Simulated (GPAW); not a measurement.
# IrRu (P4/mmm) in GPAW: further runs, part 2 of 3

GPAW 26.7.0. The steps go on from the part before.

## 4. Optical spectrum, PBE

Input file run.py:

```python
from ase.dft.bandgap import bandgap
from ase.io import read, write
from gpaw import GPAW, PW
from gpaw.response.df import DielectricFunction

atoms = read('POSCAR')

calc = GPAW(mode=PW(400),
            xc='PBE',
            kpts={'size': (8, 8, 6), 'gamma': True},
            occupations={'name': 'fermi-dirac', 'width': 0.05},
            nbands=29,
            convergence={'density': 1e-06},
            maxiter=150,
            txt='gpaw.txt')
atoms.calc = calc
energy = atoms.get_potential_energy()
calc.write('gs.gpw')
write('result.traj', atoms)
print(f'Energy: {energy:.6f} eV')
print('Fermi level:', round(calc.get_fermi_level(), 4), 'eV')
print(f'Gap: {bandgap(calc)[0]:.4f} eV, direct: {bandgap(calc, direct=True)[0]:.4f} eV')

dense = calc.fixed_density(kpts={'size': (19, 19, 13), 'gamma': True},
                           nbands=42, convergence={'bands': 36, 'eigenstates': 1e-7},
                           update_fermi_level=True, txt='dense.txt')
dense.write('dense.gpw', mode='all')

df = DielectricFunction('dense.gpw', frequencies={'type': 'nonlinear', 'domega0': 0.05, 'omega2': 10},
                        eta=0.1, ecut=50, nbands=36, rate='eta', txt='df.txt')
for direction in ['x', 'z']:
    df.get_dielectric_function(xc='RPA', direction=direction, filename=f'df_{direction}.csv')
```

Input file POSCAR:

```
IrRu
1.0
    2.7576862800      0.0000000000      0.0000000000
    0.0000000000      2.7576862800      0.0000000000
    0.0000000000      0.0000000000      3.8997364100
Ru Ir
1 1
Direct
    0.0000000000      0.0000000000      0.0000000000
    0.5000000000      0.5000000000      0.5000000000
```

Potentials or basis: GPAW PAW data sets (gpaw-data 1.2.1), pw.

Launch:

```bash
> OMP_NUM_THREADS=1 python run.py
```

gpaw.txt:

```text
__  _  _
 | _ |_)|_||  |
 |__||  | ||/\| - 26.7.0

Input parameters:
  mode=PW(ecut=400.0),
  convergence={'density': 1e-06},
  kpts=MonkhorstPack(size=(8, 8, 6), gamma=True),
  maxiter=150,
  nbands=29,
  occupations=Occupations(name='fermi-dirac', width=0.05),
  xc=XC(name='PBE')

Diagonalizing LCAO Hamiltonian
Converting LCAO to pw mode
   .------.
  /|      |
 * |      |
 | | Ir   |
 | |      |
 | .------.
 |/      /
 Ru-----*

Atoms  # Å, Bohr magnetons
|   | symbol |        x |        y |        z |    initial magnetic moments |
|---|--------|----------|----------|----------|-----------------------------|
| 0 |     Ru | 0.000000 | 0.000000 | 0.000000 | ( 0.0000,  0.0000,  0.0000) |
| 1 |     Ir | 1.378843 | 1.378843 | 1.949868 | ( 0.0000,  0.0000,  0.0000) |

Unit cell  # Å
| periodic |        x |        y |        z |  lengths |    angles |
|----------|----------|----------|----------|----------|-----------|
|      yes | 2.757686 | 0.000000 | 0.000000 | 2.757686 | 90.000000 |
|      yes | 0.000000 | 2.757686 | 0.000000 | 2.757686 | 90.000000 |
|      yes | 0.000000 | 0.000000 | 3.899736 | 3.899736 | 90.000000 |

Number of symmetries: 16
Symmetry operations  # r_c * U_cc + t_c -> r_c
|    | kind |            matrix            |
|----|------|------------------------------|
|  0 |  E   |  1, 0, 0,  0, 1, 0,  0, 0, 1 |
|  1 |  σ   |  1, 0, 0,  0, 1, 0,  0, 0,-1 |
|  2 |  σ   |  1, 0, 0,  0,-1, 0,  0, 0, 1 |
|  3 |  C2  |  1, 0, 0,  0,-1, 0,  0, 0,-1 |
|  4 |  σ   |  0, 1, 0,  1, 0, 0,  0, 0, 1 |
|  5 |  C2  |  0, 1, 0,  1, 0, 0,  0, 0,-1 |
|  6 |  C4  |  0, 1, 0, -1, 0, 0,  0, 0, 1 |
|  7 |  S4  |  0, 1, 0, -1, 0, 0,  0, 0,-1 |
|  8 |  C4  |  0,-1, 0,  1, 0, 0,  0, 0, 1 |
|  9 |  S4  |  0,-1, 0,  1, 0, 0,  0, 0,-1 |
| 10 |  σ   |  0,-1, 0, -1, 0, 0,  0, 0, 1 |
| 11 |  C2  |  0,-1, 0, -1, 0, 0,  0, 0,-1 |
| 12 |  σ   | -1, 0, 0,  0, 1, 0,  0, 0, 1 |
| 13 |  C2  | -1, 0, 0,  0, 1, 0,  0, 0,-1 |
| 14 |  C2  | -1, 0, 0,  0,-1, 0,  0, 0, 1 |
| 15 |  i   | -1, 0, 0,  0,-1, 0,  0, 0,-1 |

BZ-sampling:
  Number of BZ points: 384
  Number of IBZ points: 60

  Monkhorst-Pack size: [8, 8, 6]
  Monkhorst-Pack shift: [0.0625, 0.0625, 0.08333333333333333]

K-points  # in reciprocal-cell coordinates
|     |                                coordinates |     weight |
|-----|--------------------------------------------|------------|
|   0 | (  0.00000000,   0.00000000,   0.00000000) | 0.00260417 |
|   1 | (  0.00000000,   0.00000000,   0.16666667) | 0.00520833 |
|   2 | (  0.00000000,   0.00000000,   0.33333333) | 0.00520833 |
|   3 | (  0.00000000,   0.00000000,   0.50000000) | 0.00260417 |
|   4 | (  0.12500000,   0.00000000,   0.00000000) | 0.01041667 |
|   5 | (  0.12500000,   0.00000000,   0.16666667) | 0.02083333 |
|   6 | (  0.12500000,   0.00000000,   0.33333333) | 0.02083333 |
|   7 | (  0.12500000,   0.00000000,   0.50000000) | 0.01041667 |
|   8 | (  0.12500000,   0.12500000,   0.00000000) | 0.01041667 |
|   9 | (  0.12500000,   0.12500000,   0.16666667) | 0.02083333 |
| ... |                                            |            |
|  59 | (  0.50000000,   0.50000000,   0.50000000) | 0.00260417 |

Plane wave coefficients: 580
Cutoff: 400.0 eV

Spin-components: 1 (collinear spins)
Bands:           29
Projectors:      12
Spin-degeneracy: 2
Datatype:        complex128

Parallelization:
  kpt:    1
  domain: 1
  band:   1

Density:
  Valence electrons: 31.0
  Components: 1
  Grid points: [14 14 18]
  Charge: 0.0  # |e|

Potential:
  Grid points: [14 14 18]

species:
  Ru:
    name:    Ruthenium
    Z:       44.0
    valence: 16
    core:    28
    charge:  0.0  # [|e|]
    compensation charges:
      type: gauss
      rc: 0.39  # [Å]
      lmax: 2
    cutoffs:
      filter: 2.16  # [Å]
      core: 1.30  # [Å]
    projectors
    | kind |    occ | energy [eV] | rcut [Å] |
    |------|--------|-------------|----------|
    |   4s |  2.000 |     -76.316 |    1.281 |
    |   5s |  1.000 |      -4.236 |    1.281 |
    |   4p |  6.000 |     -46.423 |    1.286 |
    |   5p |  0.000 |      -0.913 |    1.286 |
    |   4d |  7.000 |      -5.203 |    1.254 |
    |    d |        |      22.008 |    1.254 |

    Using partial waves for Ru as LCAO basis

  Ir:
    name:    Iridium
    Z:       77.0
    valence: 15
    core:    62
    charge:  0.0  # [|e|]
    compensation charges:
      type: gauss
      rc: 0.40  # [Å]
      lmax: 2
    cutoffs:
      filter: 2.40  # [Å]
      core: 2.36  # [Å]
    projectors
    | kind |    occ | energy [eV] | rcut [Å] |
    |------|--------|-------------|----------|
    |   6s |  2.000 |      -6.307 |    1.296 |
    |   5p |  6.000 |     -54.741 |    1.328 |
    |   6p |  0.000 |      -1.224 |    1.328 |
    |   5d |  7.000 |      -7.169 |    1.286 |
    |    s |        |      20.905 |    1.296 |
    |    d |        |      20.043 |    1.286 |

    Using partial waves for Ir as LCAO basis

Reference energy: -607729.974318  # eV

eigensolver:
  PPCG
  Converge bands: occupied
  niter=2

density mixing:
  MSR1-Mixer
  Pratt-step length: 0.05
  Maximum mixing coefficient: 0.75
  Old densities: 10
  SVD Regularization: 0.005
  Good broyden scale: 1.0
  Trust region scale: 1.0
  Backstep threshold: 4.0
  History deletion threshold: 6.0
  Fourier metric: weight=20.0, sigma=0.015

occupation numbers:
  Fermi-Dirac:
    width: 0.0500  # eV

poisson solver:
  ecut: 3200.0  # eV

xc functional:
  name: PBE with 2 nearest neighbor stencil

convergence criteria:
- Maximum integral of absolute [dens]ity change: 1e-06 electrons / valence electron
- Maximum [total energy] change in last 3 cyles: 0.0005 eV / valence electron
- Maximum integral of absolute [eigenst]ate change: 4e-08 eV^2 / valence electron
maximum number of iterations: 150

SCF iterations
|iter     | |      energy | eigst |  dens |
|---------|-|-------------|-------|-------|
|iter:   1| |  -20.243243 | -0.07 |       |
|iter:   2| |  -19.548956 | -2.58 | -1.09 |
|iter:   3| |  -18.854297 | -2.46 | -1.22 |
|iter:   4| |  -18.730022 | -2.67 | -1.52 |
|iter:   5| |  -18.723114 | -3.76 | -1.93 |
|iter:   6| |  -18.729328c| -3.33 | -2.28 |
|iter:   7| |  -18.728416c| -5.02 | -2.65 |
|iter:   8| |  -18.728423c| -6.29 | -3.63 |
|iter:   9| |  -18.728423c| -7.28 | -3.95 |
|iter:  10| |  -18.728423c| -8.31c| -4.57 |
|iter:  11| |  -18.728423c| -8.55c| -5.32 |
|iter:  12| |  -18.728423c| -9.29c| -6.04c|

Converged in 12 steps
Energy contributions relative to reference atoms: (reference = -607729.974318)

Energy contributions:
  Kinetic:         -10.158801
  Coulomb:           4.679471
  Zero:             -0.390562
  External:          0.000000
  Xc:              -12.849173
  Entropy:          -0.018715
  Spinorbit:         0.000000
  ----------------------------
  Free energy:     -18.737781
  Extrapolated:    -18.728423

dipole moment: (-9.637145, -9.637145, -13.628209)  # |e|*Ang

Fermi level: 12.853
Eigenvalues  # (at kpt = [0.000, 0.000, 0.000])
| band index |      eig [eV] | occ [0-2] |
|------------|---------------|-----------|
|          0 |       -60.134 |     2.000 |
|        ... |               |           |
|          7 |         3.738 |     2.000 |
|          8 |         6.425 |     2.000 |
|          9 |         6.759 |     2.000 |
|         10 |         9.913 |     2.000 |
|         11 |         9.913 |     2.000 |
|         12 |         9.988 |     2.000 |
[... 8 lines left out ...]
|         21 |        25.032 |     0.000 |
|         22 |        27.578 |     0.000 |
|        ... |               |           |
|         28 |        37.860 |     0.000 |

No gap
No difference between direct/indirect transitions
# Writing to gs.gpw (mode='')
```

It took 3.4 min on 1 thread of Arm Neoverse V2, shared host; peak memory 0.52 GiB.

Results:

```
Free energy            : -18.7378 eV
Band gap on the k mesh : none (metal or under the smearing width)
```

Dielectric function (mean over the directions given):
| energy (eV) | real part | imaginary part |
| --- | --- | --- |
| 0.67 | -89.47 | 85.01 |
| 1.26 | -17.84 | 48.03 |
| 1.89 | -13.86 | 35.25 |
| 2.54 | -12.54 | 23.83 |
| 3.17 | -10.45 | 17.70 |
| 3.76 | -13.07 | 12.60 |
| 4.44 | -8.94 | 6.25 |
| 5.01 | -5.95 | 4.51 |
| 5.68 | -4.05 | 4.04 |
| 6.31 | -2.74 | 3.27 |
| 6.87 | -1.51 | 2.98 |
| 7.55 | -1.74 | 3.12 |
| 8.16 | -0.96 | 2.65 |
| 8.80 | -0.53 | 2.82 |
| 9.47 | -0.24 | 3.08 |
| 10.16 | -0.66 | 3.38 |
| 10.78 | -0.98 | 2.85 |
| 11.41 | -0.78 | 2.22 |
| 12.08 | -0.39 | 2.03 |
| 12.65 | -0.43 | 1.72 |
| 13.36 | -0.07 | 1.58 |
| 13.97 | 0.01 | 1.71 |
| 14.61 | 0.13 | 1.60 |
| 15.26 | 0.24 | 1.54 |
| 15.94 | 0.34 | 1.43 |
| 16.64 | 0.63 | 1.49 |
| 17.36 | 0.96 | 1.95 |
| 18.12 | 0.27 | 2.41 |
| 18.90 | 0.03 | 2.33 |
| 19.87 | -0.91 | 1.59 |

Caveat: the intraband term hangs on this k mesh; the long-wavelength limit can be off by several per cent where d states take part; independent-particle spectra lack excitons. The run has no spin-orbit coupling, so splittings on Ir are missing.

## 5. Optical spectrum, PBEsol

run.py: that of step 4 with these lines changed.

```diff
@@ -2,4 +2,6 @@
 from ase.io import read, write
-from gpaw import GPAW, PW
+from gpaw import GPAW, PW, setup_paths
 from gpaw.response.df import DielectricFunction
+
+setup_paths.insert(0, '.')
 
@@ -8,3 +10,3 @@
 calc = GPAW(mode=PW(400),
-            xc='PBE',
+            xc='PBEsol',
             kpts={'size': (8, 8, 6), 'gamma': True},
```

POSCAR is that of step 4.

Potentials or basis: PAW data sets generated in the run's folder for this functional, pw.

Launch:

```bash
> gpaw-setup -f PBEsol Ir Ru
> OMP_NUM_THREADS=1 python run.py
```

gpaw.txt:

```text
__  _  _
 | _ |_)|_||  |
 |__||  | ||/\| - 26.7.0

Input parameters:
  mode=PW(ecut=400.0),
  convergence={'density': 1e-06},
  kpts=MonkhorstPack(size=(8, 8, 6), gamma=True),
  maxiter=150,
  nbands=29,
  occupations=Occupations(name='fermi-dirac', width=0.05),
  xc=XC(name='PBEsol')

Diagonalizing LCAO Hamiltonian
Converting LCAO to pw mode
   .------.
  /|      |
 * |      |
 | | Ir   |
 | |      |
 | .------.
 |/      /
 Ru-----*

Atoms  # Å, Bohr magnetons
|   | symbol |        x |        y |        z |    initial magnetic moments |
|---|--------|----------|----------|----------|-----------------------------|
| 0 |     Ru | 0.000000 | 0.000000 | 0.000000 | ( 0.0000,  0.0000,  0.0000) |
| 1 |     Ir | 1.378843 | 1.378843 | 1.949868 | ( 0.0000,  0.0000,  0.0000) |

Unit cell  # Å
| periodic |        x |        y |        z |  lengths |    angles |
|----------|----------|----------|----------|----------|-----------|
|      yes | 2.757686 | 0.000000 | 0.000000 | 2.757686 | 90.000000 |
|      yes | 0.000000 | 2.757686 | 0.000000 | 2.757686 | 90.000000 |
|      yes | 0.000000 | 0.000000 | 3.899736 | 3.899736 | 90.000000 |

Number of symmetries: 16
Symmetry operations  # r_c * U_cc + t_c -> r_c
|    | kind |            matrix            |
|----|------|------------------------------|
|  0 |  E   |  1, 0, 0,  0, 1, 0,  0, 0, 1 |
|  1 |  σ   |  1, 0, 0,  0, 1, 0,  0, 0,-1 |
|  2 |  σ   |  1, 0, 0,  0,-1, 0,  0, 0, 1 |
|  3 |  C2  |  1, 0, 0,  0,-1, 0,  0, 0,-1 |
|  4 |  σ   |  0, 1, 0,  1, 0, 0,  0, 0, 1 |
|  5 |  C2  |  0, 1, 0,  1, 0, 0,  0, 0,-1 |
|  6 |  C4  |  0, 1, 0, -1, 0, 0,  0, 0, 1 |
|  7 |  S4  |  0, 1, 0, -1, 0, 0,  0, 0,-1 |
|  8 |  C4  |  0,-1, 0,  1, 0, 0,  0, 0, 1 |
|  9 |  S4  |  0,-1, 0,  1, 0, 0,  0, 0,-1 |
| 10 |  σ   |  0,-1, 0, -1, 0, 0,  0, 0, 1 |
| 11 |  C2  |  0,-1, 0, -1, 0, 0,  0, 0,-1 |
| 12 |  σ   | -1, 0, 0,  0, 1, 0,  0, 0, 1 |
| 13 |  C2  | -1, 0, 0,  0, 1, 0,  0, 0,-1 |
| 14 |  C2  | -1, 0, 0,  0,-1, 0,  0, 0, 1 |
| 15 |  i   | -1, 0, 0,  0,-1, 0,  0, 0,-1 |

BZ-sampling:
  Number of BZ points: 384
  Number of IBZ points: 60

  Monkhorst-Pack size: [8, 8, 6]
  Monkhorst-Pack shift: [0.0625, 0.0625, 0.08333333333333333]

K-points  # in reciprocal-cell coordinates
|     |                                coordinates |     weight |
|-----|--------------------------------------------|------------|
|   0 | (  0.00000000,   0.00000000,   0.00000000) | 0.00260417 |
|   1 | (  0.00000000,   0.00000000,   0.16666667) | 0.00520833 |
|   2 | (  0.00000000,   0.00000000,   0.33333333) | 0.00520833 |
|   3 | (  0.00000000,   0.00000000,   0.50000000) | 0.00260417 |
|   4 | (  0.12500000,   0.00000000,   0.00000000) | 0.01041667 |
|   5 | (  0.12500000,   0.00000000,   0.16666667) | 0.02083333 |
|   6 | (  0.12500000,   0.00000000,   0.33333333) | 0.02083333 |
|   7 | (  0.12500000,   0.00000000,   0.50000000) | 0.01041667 |
|   8 | (  0.12500000,   0.12500000,   0.00000000) | 0.01041667 |
|   9 | (  0.12500000,   0.12500000,   0.16666667) | 0.02083333 |
| ... |                                            |            |
|  59 | (  0.50000000,   0.50000000,   0.50000000) | 0.00260417 |

Plane wave coefficients: 580
Cutoff: 400.0 eV

Spin-components: 1 (collinear spins)
Bands:           29
Projectors:      12
Spin-degeneracy: 2
Datatype:        complex128

Parallelization:
  kpt:    1
  domain: 1
  band:   1

Density:
  Valence electrons: 31.0
  Components: 1
  Grid points: [14 14 18]
  Charge: 0.0  # |e|

Potential:
  Grid points: [14 14 18]

species:
  Ru:
    name:    Ruthenium
    Z:       44.0
    valence: 16
    core:    28
    charge:  0.0  # [|e|]
    compensation charges:
      type: gauss
      rc: 0.39  # [Å]
      lmax: 2
    cutoffs:
      filter: 2.16  # [Å]
      core: 1.30  # [Å]
    projectors
    | kind |    occ | energy [eV] | rcut [Å] |
    |------|--------|-------------|----------|
    |   4s |  2.000 |     -76.260 |    1.281 |
    |   5s |  1.000 |      -4.265 |    1.281 |
    |   4p |  6.000 |     -46.387 |    1.286 |
    |   5p |  0.000 |      -0.866 |    1.286 |
    |   4d |  7.000 |      -5.218 |    1.254 |
    |    d |        |      21.994 |    1.254 |

    Using partial waves for Ru as LCAO basis

  Ir:
    name:    Iridium
    Z:       77.0
    valence: 15
    core:    62
    charge:  0.0  # [|e|]
    compensation charges:
      type: gauss
      rc: 0.40  # [Å]
      lmax: 2
    cutoffs:
      filter: 2.40  # [Å]
      core: 2.36  # [Å]
    projectors
    | kind |    occ | energy [eV] | rcut [Å] |
    |------|--------|-------------|----------|
    |   6s |  2.000 |      -6.350 |    1.296 |
    |   5p |  6.000 |     -54.763 |    1.328 |
    |   6p |  0.000 |      -1.184 |    1.328 |
    |   5d |  7.000 |      -7.197 |    1.286 |
    |    s |        |      20.861 |    1.296 |
    |    d |        |      20.014 |    1.286 |

    Using partial waves for Ir as LCAO basis

Reference energy: -607529.920567  # eV

eigensolver:
  PPCG
  Converge bands: occupied
  niter=2

density mixing:
  MSR1-Mixer
  Pratt-step length: 0.05
  Maximum mixing coefficient: 0.75
  Old densities: 10
  SVD Regularization: 0.005
  Good broyden scale: 1.0
  Trust region scale: 1.0
  Backstep threshold: 4.0
  History deletion threshold: 6.0
  Fourier metric: weight=20.0, sigma=0.015

occupation numbers:
  Fermi-Dirac:
    width: 0.0500  # eV

poisson solver:
  ecut: 3200.0  # eV

xc functional:
  name: PBEsol with 2 nearest neighbor stencil

convergence criteria:
- Maximum integral of absolute [dens]ity change: 1e-06 electrons / valence electron
- Maximum [total energy] change in last 3 cyles: 0.0005 eV / valence electron
- Maximum integral of absolute [eigenst]ate change: 4e-08 eV^2 / valence electron
maximum number of iterations: 150

SCF iterations
|iter     | |      energy | eigst |  dens |
|---------|-|-------------|-------|-------|
|iter:   1| |  -22.077403 | -0.07 |       |
|iter:   2| |  -21.371316 | -2.57 | -1.08 |
|iter:   3| |  -20.620429 | -2.39 | -1.21 |
|iter:   4| |  -20.483136 | -2.62 | -1.51 |
|iter:   5| |  -20.476844 | -3.83 | -1.96 |
|iter:   6| |  -20.481653c| -3.38 | -2.29 |
|iter:   7| |  -20.480934c| -5.14 | -2.71 |
|iter:   8| |  -20.480941c| -6.43 | -3.63 |
|iter:   9| |  -20.480941c| -7.43c| -3.95 |
|iter:  10| |  -20.480942c| -7.46c| -4.62 |
|iter:  11| |  -20.480942c| -8.17c| -5.40 |
|iter:  12| |  -20.480942c| -8.92c| -6.08c|

Converged in 12 steps
Energy contributions relative to reference atoms: (reference = -607529.920567)

Energy contributions:
  Kinetic:         -16.595638
  Coulomb:          10.558881
  Zero:             -0.430172
  External:          0.000000
  Xc:              -14.004634
  Entropy:          -0.018756
  Spinorbit:         0.000000
  ----------------------------
  Free energy:     -20.490320
  Extrapolated:    -20.480942

dipole moment: (-9.671406, -9.671406, -13.676659)  # |e|*Ang

Fermi level: 12.703
Eigenvalues  # (at kpt = [0.000, 0.000, 0.000])
| band index |      eig [eV] | occ [0-2] |
|------------|---------------|-----------|
|          0 |       -60.211 |     2.000 |
|        ... |               |           |
|          7 |         3.528 |     2.000 |
|          8 |         6.250 |     2.000 |
|          9 |         6.586 |     2.000 |
|         10 |         9.748 |     2.000 |
|         11 |         9.748 |     2.000 |
|         12 |         9.824 |     2.000 |
[... 8 lines left out ...]
|         21 |        24.817 |     0.000 |
|         22 |        27.396 |     0.000 |
|        ... |               |           |
|         28 |        37.669 |     0.000 |

No gap
No difference between direct/indirect transitions
# Writing to gs.gpw (mode='')
```

Run time: 3.5 min. Hardware: 1 thread of Arm Neoverse V2, shared host; peak memory 0.52 GiB.

What came out:

```
Free energy            : -20.4903 eV
Band gap on the k mesh : none (metal or under the smearing width)
```

Dielectric function (mean over the directions given):
```tsv
energy (eV)	real part	imaginary part
0.67	-88.17	81.82
1.26	-17.46	47.21
1.89	-13.72	34.73
2.54	-12.01	23.58
3.17	-10.15	17.61
3.76	-12.89	13.01
4.44	-8.97	6.39
5.01	-5.97	4.57
5.68	-4.02	4.08
6.31	-2.72	3.33
6.87	-1.48	2.99
7.55	-1.71	3.24
8.16	-0.93	2.72
8.80	-0.54	2.91
9.47	-0.25	3.15
10.16	-0.74	3.40
10.78	-1.05	2.85
11.41	-0.82	2.22
12.08	-0.44	2.08
12.65	-0.44	1.70
13.36	-0.06	1.61
13.97	0.00	1.73
14.61	0.12	1.61
15.26	0.22	1.55
15.94	0.34	1.44
16.64	0.64	1.50
17.36	0.95	1.98
18.12	0.24	2.41
18.90	0.02	2.35
19.87	-0.92	1.57
```

Caveat: the intraband term hangs on this k mesh; the long-wavelength limit can be off by several per cent where d states take part; independent-particle spectra lack excitons. Spin-orbit coupling is left out, which matters for the levels of Ir.

(Part 2 of 3 ends here.)
